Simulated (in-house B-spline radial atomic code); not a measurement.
# Pt⁴⁺: excited configurations

Aim: the energies of several excited configurations of Pt⁴⁺ above a reference configuration, each from its own self-consistent run.

Method: scalar-relativistic (spin-free one-electron X2C) r2SCAN0, spin-polarised, spherical density, exact exchange averaged over the configuration, Fermi nucleus, basis-set limit. Code: in-house B-spline radial atomic code version 1.

**1. Starting point**

```
element       : platinum (Z = 78)
charge        : +4
electrons     : 74
configuration : [Xe] 4f14 5d6
Hamiltonian   : scalar-relativistic (X2C)
nucleus       : Fermi, rms radius 5.427 fm
```

The outer shells:

[Xe] 4f14 5d6
```
[Xe] core
4f [↑↓][↑↓][↑↓][↑↓][↑↓][↑↓][↑↓]
5d [↑↓][↑ ][↑ ][↑ ][↑ ]
```

Where spins are not typed, each open shell is filled with up spins first.

Settings, as recorded:

```ini
Z = 78
electrons = 74.0
configuration = [Xe] 4f14 5d6
hamiltonian = x2c
method = r2scan0
spin_polarised = True
nucleus = fermi
rms_radius = 5.427
mass_number = 195
atomic_mass = 194.964794325
speed_of_light = 137.035999084
exact_exchange = averaged over the configuration
```

From the earlier run of the reference: total energy -18412.016308 hartree. Levels, eight at most:

```csv
orbital,occupation,energy (eV),<r> (bohr)
5s up,1,-160.35,0.9562
5s down,1,-156.79,0.9480
4f up,7,-128.02,0.5156
4f down,7,-127.35,0.5128
5p up,3,-113.19,1.089
5p down,3,-108.43,1.079
5d up,5,-56.514,1.417
5d down,1,-52.373,1.429
```

**2. [Xe] 4f13 5d6 6d1**

Changes to the settings of step 1:

```diff
@@ -2,3 +2,3 @@
 electrons = 74.0
-configuration = [Xe] 4f14 5d6
+configuration = [Xe] 4f13 5d6 6d1
 hamiltonian = x2c
```

Started as:

```sh
$ python run_scf.py task.json out
```

The settings of every run stand in task.json; they run in order.

Results of the run (chosen fields of its result record, rounded):

```text
{
  "status": "converged",
  "iterations": 9,
  "energy [hartree]": {"total": -18408.009237, "kinetic": 21070.3834853, "nuclear": -46120.1294594, "coulomb": 6999.87528531, "exact_exchange": -87.9828566115, "xc": -270.155691539},
  "orbitals [hartree, bohr; first row names the columns]": [
    ["name", "occ", "eps", "<r>"],
    ["1s up", 1.0, -2882.9616, 0.016316],
    ["1s down", 1.0, -2882.9622, 0.016316],
    ["2s up", 1.0, -510.78136, 0.071493],
    ["2s down", 1.0, -510.75656, 0.071492],
    ["2p up", 3.0, -444.77928, 0.064623],
    ["2p down", 3.0, -444.75791, 0.064621],
    ["3s up", 1.0, -123.08911, 0.18636],
    ["3s down", 1.0, -123.04418, 0.18632],
    ["3p up", 3.0, -103.62215, 0.1872],
    ["3p down", 3.0, -103.57332, 0.18714],
    ["3d up", 5.0, -81.601594, 0.17048],
    ["3d down", 5.0, -81.547832, 0.17043],
    ["4s up", 1.0, -29.105284, 0.41402],
    ["4s down", 1.0, -29.012791, 0.41424],
    ["4p up", 3.0, -22.615287, 0.43901],
    ["4p down", 3.0, -22.524009, 0.43924],
    ["4d up", 5.0, -14.462421, 0.46522],
    ["4d down", 5.0, -14.357681, 0.46559],
    ["5s up", 1.0, -6.3928593, 0.93982],
    ["5s down", 1.0, -6.2256871, 0.93417],
    ["5p up", 3.0, -4.60171, 1.0614],
    ["5p down", 3.0, -4.3973275, 1.0558],
    ["4f up", 7.0, -5.4948334, 0.50429],
    ["4f down", 6.0, -5.4039005, 0.50305],
    ["5d up", 5.0, -2.410935, 1.345],
    ["5d down", 1.0, -2.2402971, 1.3553],
    ["6d up", 1.0, -0.90212364, 3.4108]
  ],
  "sum_r [bohr^k]": {"-1": 613.6644, "1": 38.14555, "2": 43.7267},
  "energy_minus_base [hartree]": 4.00707073
}
```

It took 0.92 s on 1 thread, shared host.

energy_minus_base is the energy less that of the reference run. Meta-GGA runs start from a PBE run whose iterations are not counted.

**3. Run with [Xe] 4f14 5d5 5f1**

Changes to the settings of step 2:

```diff
@@ -2,3 +2,3 @@
 electrons = 74.0
-configuration = [Xe] 4f13 5d6 6d1
+configuration = [Xe] 4f14 5d5 5f1
 hamiltonian = x2c
```

Main fields:

```text
{
  "status": "converged",
  "iterations": 9,
  "energy [hartree]": {"total": -18410.8074442, "kinetic": 21072.2952833, "nuclear": -46160.4855838, "coulomb": 7036.7839757, "exact_exchange": -88.5156493847, "xc": -270.885469984},
  "orbitals [hartree, bohr; first row names the columns]": [
    ["name", "occ", "eps", "<r>"],
    ["1s up", 1.0, -2882.4347, 0.016316],
    ["1s down", 1.0, -2882.4358, 0.016316],
    ["2s up", 1.0, -510.20907, 0.071489],
    ["2s down", 1.0, -510.18273, 0.071488],
    ["2p up", 3.0, -444.21327, 0.064619],
    ["2p down", 3.0, -444.19086, 0.064617],
    ["3s up", 1.0, -122.4243, 0.18634],
    ["3s down", 1.0, -122.41899, 0.18633],
    ["3p up", 3.0, -102.95796, 0.18717],
    ["3p down", 3.0, -102.95062, 0.18716],
    ["3d up", 5.0, -80.94628, 0.17044],
    ["3d down", 5.0, -80.927425, 0.17045],
    ["4s up", 1.0, -28.50588, 0.41499],
    ["4s down", 1.0, -28.48136, 0.41516],
    ["4p up", 3.0, -22.036814, 0.44048],
    ["4p down", 3.0, -22.01411, 0.44062],
    ["4d up", 5.0, -13.905079, 0.46806],
    ["4d down", 5.0, -13.87484, 0.4681],
    ["5s up", 1.0, -6.1414728, 0.95333],
    ["5s down", 1.0, -5.9674427, 0.94249],
    ["5p up", 3.0, -4.3982676, 1.0814],
    ["5p down", 3.0, -4.1634093, 1.0674],
    ["4f up", 7.0, -4.9574614, 0.51523],
    ["4f down", 7.0, -4.9234812, 0.51152],
    ["5d up", 5.0, -2.2820822, 1.3866],
    ["5f up", 1.0, -0.79445785, 2.8479]
  ],
  "sum_r [bohr^k]": {"-1": 614.1806, "1": 37.22778, "2": 39.53356},
  "energy_minus_base [hartree]": 1.20886351
}
```

It took 0.77 s on 1 thread, shared host.

**4. Configuration [Kr] 4d9 4f14 5s2 5p6 5d7**

Changes to the settings of step 3:

```diff
@@ -2,3 +2,3 @@
 electrons = 74.0
-configuration = [Xe] 4f14 5d5 5f1
+configuration = [Kr] 4d9 4f14 5s2 5p6 5d7
 hamiltonian = x2c
```

Main fields:

```text
{
  "status": "converged",
  "iterations": 9,
  "energy [hartree]": {"total": -18400.2888002, "kinetic": 21061.9858234, "nuclear": -46121.6776481, "coulomb": 7017.35144351, "exact_exchange": -87.8179210186, "xc": -270.130497947},
  "orbitals [hartree, bohr; first row names the columns]": [
    ["name", "occ", "eps", "<r>"],
    ["1s up", 1.0, -2882.9458, 0.016316],
    ["1s down", 1.0, -2882.9455, 0.016316],
    ["2s up", 1.0, -510.72421, 0.071486],
    ["2s down", 1.0, -510.65944, 0.071483],
    ["2p up", 3.0, -444.73189, 0.064615],
    ["2p down", 3.0, -444.67588, 0.064611],
    ["3s up", 1.0, -122.82809, 0.18631],
    ["3s down", 1.0, -122.81232, 0.18629],
    ["3p up", 3.0, -103.36366, 0.18713],
    ["3p down", 3.0, -103.34246, 0.1871],
    ["3d up", 5.0, -81.37114, 0.17037],
    ["3d down", 5.0, -81.320501, 0.17043],
    ["4s up", 1.0, -28.831135, 0.41399],
    ["4s down", 1.0, -28.706311, 0.41414],
    ["4p up", 3.0, -22.34184, 0.4389],
    ["4p down", 3.0, -22.209709, 0.43917],
    ["4d up", 5.0, -14.18804, 0.46496],
    ["4d down", 4.0, -14.084281, 0.46526],
    ["4f up", 7.0, -5.2009857, 0.50411],
    ["4f down", 7.0, -5.1034601, 0.50374],
    ["5s up", 1.0, -6.0845311, 0.94195],
    ["5s down", 1.0, -5.9648089, 0.93819],
    ["5p up", 3.0, -4.3016327, 1.0685],
    ["5p down", 3.0, -4.1568621, 1.0644],
    ["5d up", 5.0, -2.1473602, 1.3787],
    ["5d down", 2.0, -2.0297795, 1.3915]
  ],
  "sum_r [bohr^k]": {"-1": 613.685, "1": 36.42153, "2": 33.92657},
  "energy_minus_base [hartree]": 11.7275075
}
```

Run time: 0.81 s. Hardware: 1 thread, shared host.

**5. Configuration [Kr] 4d9 4f14 5s2 5p6 5d6 6p1**

Changes to the settings of step 4:

```diff
@@ -2,3 +2,3 @@
 electrons = 74.0
-configuration = [Kr] 4d9 4f14 5s2 5p6 5d7
+configuration = [Kr] 4d9 4f14 5s2 5p6 5d6 6p1
 hamiltonian = x2c
```

Main fields:

```text
{
  "status": "converged",
  "iterations": 9,
  "energy [hartree]": {"total": -18399.5306478, "kinetic": 21061.4681915, "nuclear": -46104.294956, "coulomb": 7000.93850048, "exact_exchange": -87.7432455425, "xc": -269.899138329},
  "orbitals [hartree, bohr; first row names the columns]": [
    ["name", "occ", "eps", "<r>"],
    ["1s up", 1.0, -2883.1732, 0.016316],
    ["1s down", 1.0, -2883.1716, 0.016316],
    ["2s up", 1.0, -510.96172, 0.071486],
    ["2s down", 1.0, -510.89016, 0.071483],
    ["2p up", 3.0, -444.96929, 0.064616],
    ["2p down", 3.0, -444.90672, 0.064611],
    ["3s up", 1.0, -123.06017, 0.1863],
    ["3s down", 1.0, -123.04245, 0.18628],
    ["3p up", 3.0, -103.59618, 0.18713],
    ["3p down", 3.0, -103.57222, 0.1871],
    ["3d up", 5.0, -81.605397, 0.17036],
    ["3d down", 5.0, -81.549515, 0.17043],
    ["4s up", 1.0, -29.063189, 0.41396],
    ["4s down", 1.0, -28.93057, 0.41415],
    ["4p up", 3.0, -22.573599, 0.43887],
    ["4p down", 3.0, -22.433939, 0.43917],
    ["4d up", 5.0, -14.41973, 0.46495],
    ["4d down", 4.0, -14.306913, 0.4653],
    ["4f up", 7.0, -5.4319878, 0.50396],
    ["4f down", 7.0, -5.3248038, 0.50283],
    ["5s up", 1.0, -6.3169506, 0.93893],
    ["5s down", 1.0, -6.1513266, 0.9336],
    ["5p up", 3.0, -4.5230413, 1.0617],
    ["5p down", 3.0, -4.3211765, 1.0551],
    ["5d up", 5.0, -2.3362524, 1.3552],
    ["5d down", 1.0, -2.1623507, 1.3582],
    ["6p up", 1.0, -1.3549646, 2.5247]
  ],
  "sum_r [bohr^k]": {"-1": 613.4623, "1": 37.34037, "2": 38.14671},
  "energy_minus_base [hartree]": 12.4856598
}
```

Wall time 0.94 s (1 thread, shared host).

**6. Configuration [Xe] 4f14 5d5 6d1**

Changes to the settings of step 5:

```diff
@@ -2,3 +2,3 @@
 electrons = 74.0
-configuration = [Kr] 4d9 4f14 5s2 5p6 5d6 6p1
+configuration = [Xe] 4f14 5d5 6d1
 hamiltonian = x2c
```

Main fields:

```text
{
  "status": "converged",
  "iterations": 9,
  "energy [hartree]": {"total": -18410.880572, "kinetic": 21072.3869303, "nuclear": -46156.6121636, "coulomb": 7032.69867511, "exact_exchange": -88.5089921916, "xc": -270.845021618},
  "orbitals [hartree, bohr; first row names the columns]": [
    ["name", "occ", "eps", "<r>"],
    ["1s up", 1.0, -2882.4842, 0.016316],
    ["1s down", 1.0, -2882.4852, 0.016316],
    ["2s up", 1.0, -510.26068, 0.071489],
    ["2s down", 1.0, -510.23313, 0.071488],
    ["2p up", 3.0, -444.26449, 0.064619],
    ["2p down", 3.0, -444.241, 0.064617],
    ["3s up", 1.0, -122.47926, 0.18634],
    ["3s down", 1.0, -122.47457, 0.18633],
    ["3p up", 3.0, -103.01291, 0.18717],
    ["3p down", 3.0, -103.00612, 0.18716],
    ["3d up", 5.0, -81.001143, 0.17044],
    ["3d down", 5.0, -80.98223, 0.17045],
    ["4s up", 1.0, -28.561735, 0.41498],
    ["4s down", 1.0, -28.536951, 0.41515],
    ["4p up", 3.0, -22.092575, 0.44048],
    ["4p down", 3.0, -22.069588, 0.44062],
    ["4d up", 5.0, -13.961038, 0.46807],
    ["4d down", 5.0, -13.930234, 0.4681],
    ["5s up", 1.0, -6.2032895, 0.95315],
    ["5s down", 1.0, -6.0254041, 0.94287],
    ["5p up", 3.0, -4.4595411, 1.0802],
    ["5p down", 3.0, -4.2229161, 1.0677],
    ["4f up", 7.0, -5.0135642, 0.51537],
    ["4f down", 7.0, -4.979467, 0.51157],
    ["5d up", 5.0, -2.3359646, 1.3789],
    ["6d up", 1.0, -0.89169904, 3.4567]
  ],
  "sum_r [bohr^k]": {"-1": 614.1309, "1": 37.79723, "2": 43.31107},
  "energy_minus_base [hartree]": 1.1357357
}
```

Wall time 0.86 s (1 thread, shared host).

**7. Run with [Xe] 4f13 5d7**

Changes to the settings of step 6:

```diff
@@ -2,3 +2,3 @@
 electrons = 74.0
-configuration = [Xe] 4f14 5d5 6d1
+configuration = [Xe] 4f13 5d7
 hamiltonian = x2c
```

Main fields:

```text
{
  "status": "converged",
  "iterations": 9,
  "energy [hartree]": {"total": -18409.2459099, "kinetic": 21071.4818453, "nuclear": -46144.7325035, "coulomb": 7022.52145335, "exact_exchange": -88.0630433291, "xc": -270.453661765},
  "orbitals [hartree, bohr; first row names the columns]": [
    ["name", "occ", "eps", "<r>"],
    ["1s up", 1.0, -2882.644, 0.016316],
    ["1s down", 1.0, -2882.6444, 0.016316],
    ["2s up", 1.0, -510.45722, 0.071493],
    ["2s down", 1.0, -510.44001, 0.071492],
    ["2p up", 3.0, -444.45553, 0.064623],
    ["2p down", 3.0, -444.44068, 0.064622],
    ["3s up", 1.0, -122.77181, 0.18636],
    ["3s down", 1.0, -122.72844, 0.18632],
    ["3p up", 3.0, -103.30456, 0.1872],
    ["3p down", 3.0, -103.25789, 0.18715],
    ["3d up", 5.0, -81.281888, 0.17048],
    ["3d down", 5.0, -81.233536, 0.17043],
    ["4s up", 1.0, -28.788619, 0.41406],
    ["4s down", 1.0, -28.703113, 0.41423],
    ["4p up", 3.0, -22.299169, 0.43905],
    ["4p down", 3.0, -22.214386, 0.43924],
    ["4d up", 5.0, -14.145922, 0.46527],
    ["4d down", 5.0, -14.049825, 0.46565],
    ["5s up", 1.0, -6.0781977, 0.94273],
    ["5s down", 1.0, -5.9561339, 0.93896],
    ["5p up", 3.0, -4.2977028, 1.0695],
    ["5p down", 3.0, -4.1507006, 1.0656],
    ["4f up", 7.0, -5.1793336, 0.50449],
    ["4f down", 6.0, -5.09755, 0.50401],
    ["5d up", 5.0, -2.1460138, 1.38],
    ["5d down", 2.0, -2.0278769, 1.3929]
  ],
  "sum_r [bohr^k]": {"-1": 613.9796, "1": 36.40938, "2": 33.92767},
  "energy_minus_base [hartree]": 2.7703978
}
```

It took 0.81 s on 1 thread, shared host.

**8. All configurations in order**

| net move | configuration | 2|M_S|+1 | energy above the reference (eV) | largest <r> (bohr) |
| --- | --- | --- | --- | --- |
| 5d → 6d | [Xe] 4f14 5d5 6d1 | 7 | 30.905 | 3.46 |
| 5d → 5f | [Xe] 4f14 5d5 5f1 | 7 | 32.895 | 2.85 |
| 4f → 5d | [Xe] 4f13 5d7 | 5 | 75.386 | 1.39 |
| 4f → 6d | [Xe] 4f13 5d6 6d1 | 7 | 109.04 | 3.41 |
| 4d → 5d | [Kr] 4d9 4f14 5s2 5p6 5d7 | 5 | 319.12 | 1.39 |
| 4d → 6p | [Kr] 4d9 4f14 5s2 5p6 5d6 6p1 | 7 | 339.75 | 2.52 |

**Reading.** The lowest of them is 5d → 6d at 30.905 eV and the highest 4d → 6p at 339.75 eV. 3 of them lie more than 60 % above minus the reference's highest level (52.373 eV), in the range where a state can decay by emitting an electron. The reference has 2|M_S|+1 = 5; 4 of the configurations differ from it in spin. These are spherical averages at the typed spins, not spectroscopic levels.
